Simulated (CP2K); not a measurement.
**revPBE-D3(BJ)/TZV2P-MOLOPT-PBE-GTH (core potential) run of GeNH4Cl (SMILES [NH2][GeH2][Cl])**

What is the energy change on altering one bond length of GeNH4Cl at revPBE-D3(BJ)/TZV2P-MOLOPT-PBE-GTH (core potential)? 

The calculation is run with CP2K 2026.2.

### Step 1. The structure to begin with

GeNH4Cl has 7 atoms, charge 0, and is taken as a singlet. SMILES: `[NH2][GeH2][Cl]`. The shape is that of a PBE0-D4/def2-TZVP optimisation. This is one conformer, not always the lowest.

Bond lengths: N1–Ge2 1.818 Å, Ge2–Cl3 2.176 Å, N1–H4 1.010 Å, N1–H5 1.010 Å, Ge2–H6 1.530 Å, Ge2–H7 1.530 Å. Angles: N1–Ge2–Cl3 112.8°, N1–Ge2–H6 108.7°, N1–Ge2–H7 108.7°, Cl3–Ge2–H6 105.8°, Cl3–Ge2–H7 105.8°, Ge2–N1–H4 115.0°, Ge2–N1–H5 115.0°, H6–Ge2–H7 115.1°, H4–N1–H5 109.1°.

### Step 2. A single-point energy at revPBE-D3(BJ)/TZV2P-MOLOPT-PBE-GTH (core potential)

molecule.xyz

```xyz
7

N     -0.792900     0.515500    -0.722700
Ge     0.579900     0.003300     0.353200
Cl     0.394500    -2.054600     1.034500
H     -1.700900     0.526800    -0.279600
H     -0.858900     0.014700    -1.597700
H      0.559300     0.864900     1.617200
H      1.880200     0.061300    -0.450600
```

gas.inp

```
&GLOBAL
    PROJECT_NAME gas
    RUN_TYPE ENERGY
    PRINT_LEVEL MEDIUM
&END GLOBAL

&FORCE_EVAL
    METHOD Quickstep
    &DFT
        BASIS_SET_FILE_NAME BASIS_MOLOPT_UZH
        POTENTIAL_FILE_NAME POTENTIAL_UZH
        &QS
            METHOD GPW
            EPS_DEFAULT 1.0E-10
        &END QS
        # plane-wave cutoff in Ry
        &MGRID
            CUTOFF 400
            REL_CUTOFF 50
            NGRIDS 4
        &END MGRID
        &POISSON
            PERIODIC NONE
            POISSON_SOLVER MULTIPOLE
        &END POISSON
        # SCF settings
        &SCF
            SCF_GUESS ATOMIC
            EPS_SCF 1.0E-06
            MAX_SCF 150
            ADDED_MOS 5
            &DIAGONALIZATION
                ALGORITHM STANDARD
            &END DIAGONALIZATION
            &MIXING
                METHOD BROYDEN_MIXING
                ALPHA 0.4
                NBUFFER 8
            &END MIXING
        &END SCF
        # exchange and correlation
        &XC
            &XC_FUNCTIONAL
                &PBE
                    PARAMETRIZATION REVPBE
                &END PBE
            &END XC_FUNCTIONAL
            &VDW_POTENTIAL
                POTENTIAL_TYPE PAIR_POTENTIAL
                &PAIR_POTENTIAL
                    TYPE DFTD3(BJ)
                    PARAMETER_FILE_NAME dftd3.dat
                    REFERENCE_FUNCTIONAL revPBE
                    R_CUTOFF 15
                &END PAIR_POTENTIAL
            &END VDW_POTENTIAL
        &END XC
        # extra output
        &PRINT
            &MOMENTS
                PERIODIC F
                REFERENCE COM
                MAX_MOMENT 1
            &END MOMENTS
            &MO ON
                ENERGIES T
                OCCUPATION_NUMBERS T
                NDIGITS 6
                &EACH
                    QS_SCF 0
                &END EACH
                ADD_LAST NUMERIC
            &END MO
            &HIRSHFELD OFF
            &END HIRSHFELD
        &END PRINT
    &END DFT
    # structure
    &SUBSYS
        &CELL
            ABC 10.6 9.9 10.2
            PERIODIC NONE
        &END CELL
        &TOPOLOGY
            COORD_FILE_NAME molecule.xyz
            COORD_FILE_FORMAT XYZ
            &CENTER_COORDINATES
            &END CENTER_COORDINATES
        &END TOPOLOGY
        &KIND N
            BASIS_SET TZV2P-MOLOPT-PBE-GTH-q5
            POTENTIAL GTH-PBE-q5
        &END KIND
        &KIND Ge
            BASIS_SET TZV2P-MOLOPT-PBE-GTH-q4
            POTENTIAL GTH-PBE-q4
        &END KIND
        &KIND Cl
            BASIS_SET TZV2P-MOLOPT-PBE-GTH-q7
            POTENTIAL GTH-PBE-q7
        &END KIND
        &KIND H
            BASIS_SET TZV2P-MOLOPT-PBE-GTH-q1
            POTENTIAL GTH-PBE-q1
        &END KIND
    &END SUBSYS
&END FORCE_EVAL
```

Launch:

```console
$ OMP_NUM_THREADS=1 cp2k.psmp -i gas.inp -o gas.out
```

The program printed:

```text
CP2K| version string:                                       CP2K version 2026.2
[...]
 GLOBAL| Method name                                                        CP2K
[...]
 GLOBAL| Run type                                                         ENERGY
[...]
 DFT| Spin restricted Kohn-Sham (RKS) calculation                            RKS
 DFT| Multiplicity                                                             1
[...]
 DFT| Charge                                                                   0
[...]
 FUNCTIONAL| PBE:
[...]
 QS| Method:                                                                 GPW
[...]
 QS| Density cutoff [a.u.]:                                                200.0
[...]
 QS| Relative density cutoff [a.u.]:                                        25.0
[...]
                             - Atoms:                                          7
[...]
                             - Spherical basis functions:                    143
[...]
 Number of electrons:                                                         20
[...]
     1 NoMix/Diag. 0.40E+00    1.0     1.18160005       -30.9735350022 -3.10E+01
[...]
    21 Broy./Diag. 0.40E+00    1.3     0.00000040       -31.3033759310  1.59E-06
  *** SCF run converged in    21 steps ***
[...]
  Overlap energy of the core charge distribution:               0.00000179023491
  Self energy of the core charge distribution:                -72.52590946914005
  Core Hamiltonian energy:                                     19.04256444603001
  Hartree energy:                                              30.29455848570416
  Exchange-correlation energy:                                 -8.10293059233662
  Dispersion energy:                                           -0.01166059146743
  Total energy:                                               -31.30337593097502
[...]
                     Mulliken Population Analysis
 #  Atom  Element  Kind  Atomic population                           Net charge
       1     N        1          5.315682                             -0.315682
       2     Ge       2          3.120401                              0.879599
       3     Cl       3          7.409890                             -0.409890
       4     H        4          0.962528                              0.037472
       5     H        4          0.962630                              0.037370
       6     H        4          1.114713                             -0.114713
       7     H        4          1.114155                             -0.114155
 # Total charge                             20.000000                 -0.000000
[...]
  Dipole moment [Debye]
    X= -0.6125329E+00 Y=  0.1292046E+01 Z= -0.9048417E+00  Total=      1.6921345
 ENERGY| Total FORCE_EVAL ( QS ) energy [hartree]            -31.303375930975015
[...]
```

It took 29 s on 1 thread of Arm Neoverse V2, shared host; peak memory 1.4 GiB.

### Step 3. The distorted shape, same level

molecule.inp

```
&GLOBAL
 PROJECT molecule
 RUN_TYPE ENERGY
 PRINT_LEVEL MEDIUM
&END GLOBAL

&FORCE_EVAL
 METHOD QS
 &DFT
  BASIS_SET_FILE_NAME BASIS_MOLOPT_UZH
  POTENTIAL_FILE_NAME POTENTIAL_UZH
  CHARGE 0
  MULTIPLICITY 1
  &QS
   METHOD GPW
   EPS_DEFAULT 1.0E-10
  &END QS
  &MGRID
   CUTOFF 400
   REL_CUTOFF 50
   NGRIDS 4
  &END MGRID
  &POISSON
   PERIODIC NONE
   POISSON_SOLVER MULTIPOLE
  &END POISSON
  &SCF
   SCF_GUESS ATOMIC
   EPS_SCF 1.0E-06
   MAX_SCF 40
   &OT ON
    MINIMIZER DIIS
    PRECONDITIONER FULL_SINGLE_INVERSE
   &END OT
   &OUTER_SCF
    EPS_SCF 1.0E-06
    MAX_SCF 5
   &END OUTER_SCF
  &END SCF
  &XC
   &XC_FUNCTIONAL
    &PBE
     PARAMETRIZATION REVPBE
    &END PBE
   &END XC_FUNCTIONAL
   &VDW_POTENTIAL
    POTENTIAL_TYPE PAIR_POTENTIAL
    &PAIR_POTENTIAL
     TYPE DFTD3(BJ)
     PARAMETER_FILE_NAME dftd3.dat
     REFERENCE_FUNCTIONAL revPBE
     R_CUTOFF 15
    &END PAIR_POTENTIAL
   &END VDW_POTENTIAL
  &END XC
  &PRINT
   &MOMENTS
    PERIODIC F
    REFERENCE COM
    MAX_MOMENT 1
   &END MOMENTS
   &MO_CUBES
    NLUMO 5
    NHOMO -1
    WRITE_CUBE F
   &END MO_CUBES
   &HIRSHFELD OFF
   &END HIRSHFELD
  &END PRINT
 &END DFT
 ! structure
 &SUBSYS
  ! box in angstrom
  &CELL
   ABC [angstrom] 11.2 9.9 10.2
   PERIODIC NONE
  &END CELL
  &COORD
   N     -1.443071     0.486499    -0.320787
   Ge    -0.070271    -0.025701     0.755113
   Cl    -0.255671    -2.083601     1.436413
   H     -2.351071     0.497799     0.122313
   H     -1.509071    -0.014301    -1.195787
   H     -0.090871     0.835899     2.019113
   H      1.880200     0.061300    -0.450600
  &END COORD
  &TOPOLOGY
   &CENTER_COORDINATES
   &END CENTER_COORDINATES
  &END TOPOLOGY
  &KIND N
   BASIS_SET TZV2P-MOLOPT-PBE-GTH-q5
   POTENTIAL GTH-PBE-q5
  &END KIND
  &KIND Ge
   BASIS_SET TZV2P-MOLOPT-PBE-GTH-q4
   POTENTIAL GTH-PBE-q4
  &END KIND
  &KIND Cl
   BASIS_SET TZV2P-MOLOPT-PBE-GTH-q7
   POTENTIAL GTH-PBE-q7
  &END KIND
  &KIND H
   BASIS_SET TZV2P-MOLOPT-PBE-GTH-q1
   POTENTIAL GTH-PBE-q1
  &END KIND
 &END SUBSYS
&END FORCE_EVAL
```

Launch:

```console
$ OMP_NUM_THREADS=1 cp2k.psmp -i molecule.inp > molecule.out 2>&1
```

The program printed (excerpt; [...] marks lines left out):

```text
CP2K| version string:                                       CP2K version 2026.2
[...]
 GLOBAL| Method name                                                        CP2K
[...]
 GLOBAL| Run type                                                         ENERGY
[...]
 DFT| Spin restricted Kohn-Sham (RKS) calculation                            RKS
 DFT| Multiplicity                                                             1
[...]
 DFT| Charge                                                                   0
[...]
 FUNCTIONAL| PBE:
[...]
 QS| Method:                                                                 GPW
[...]
 QS| Density cutoff [a.u.]:                                                200.0
[...]
 QS| Relative density cutoff [a.u.]:                                        25.0
[...]
                             - Atoms:                                          7
[...]
                             - Spherical basis functions:                    143
[...]
 Number of electrons:                                                         20
[...]
     1 OT DIIS     0.80E-01    1.0     0.10536971       -29.5803612160 -2.96E+01
[...]
    31 OT DIIS     0.80E-01    1.1     0.00000079       -31.2374921680 -2.47E-10
  *** SCF run converged in    31 steps ***
[...]
  Overlap energy of the core charge distribution:               0.00000105563744
  Self energy of the core charge distribution:                -72.52590946914005
  Core Hamiltonian energy:                                     18.84018649418884
  Hartree energy:                                              30.45877496361717
  Exchange-correlation energy:                                 -7.99802771290340
  Dispersion energy:                                           -0.01251749938050
  Total energy:                                               -31.23749216798049
[...]
                     Mulliken Population Analysis
 #  Atom  Element  Kind  Atomic population                           Net charge
       1     N        1          5.323545                             -0.323545
       2     Ge       2          3.187350                              0.812650
       3     Cl       3          7.382337                             -0.382337
[...]
  Dipole moment [Debye]
    X= -0.1627191E+01 Y=  0.1039502E+01 Z= -0.2986543E+00  Total=      1.9538447
[...]
 HOMO - LUMO gap [eV] :    3.688440
 ENERGY| Total FORCE_EVAL ( QS ) energy [hartree]            -31.237492167980491
[...]
```

It took 35 s on 1 thread of Arm Neoverse V2, shared host; peak memory 0.84 GiB.

### Step 4. Summary of results

At revPBE-D3(BJ)/TZV2P-MOLOPT-PBE-GTH (core potential):

```
                                                          quantity          value
                                         first shape: total energy   -31.30338 Eh
                                        first shape: dipole moment         1.69 D
                                          first shape: HOMO energy       -6.42 eV
                                          first shape: LUMO energy       -0.73 eV
                                        first shape: HOMO–LUMO gap        5.69 eV
                                    first shape: dispersion energy  -30.61 kJ/mol
                                     distorted shape: total energy   -31.23749 Eh
                                    distorted shape: dipole moment         1.95 D
                                      distorted shape: HOMO energy       -6.64 eV
                                      distorted shape: LUMO energy       -2.95 eV
                                    distorted shape: HOMO–LUMO gap        3.69 eV
                                distorted shape: dispersion energy  -32.86 kJ/mol
energy change with the Ge2–H7 bond stretched from 1.530 to 2.295 Å       1.793 eV
```

In words: One bond (distorted shape) is far stretched, which a spin-restricted single reference describes badly; a broken-symmetry solution may lie lower. With the Ge2–H7 bond stretched from 1.530 to 2.295 Å the energy rises by 1.79 eV (173 kJ/mol). The first shape isn't relaxed at this level, so the change isn't measured from a minimum. A restricted reference can't describe the breaking bond well at this length.
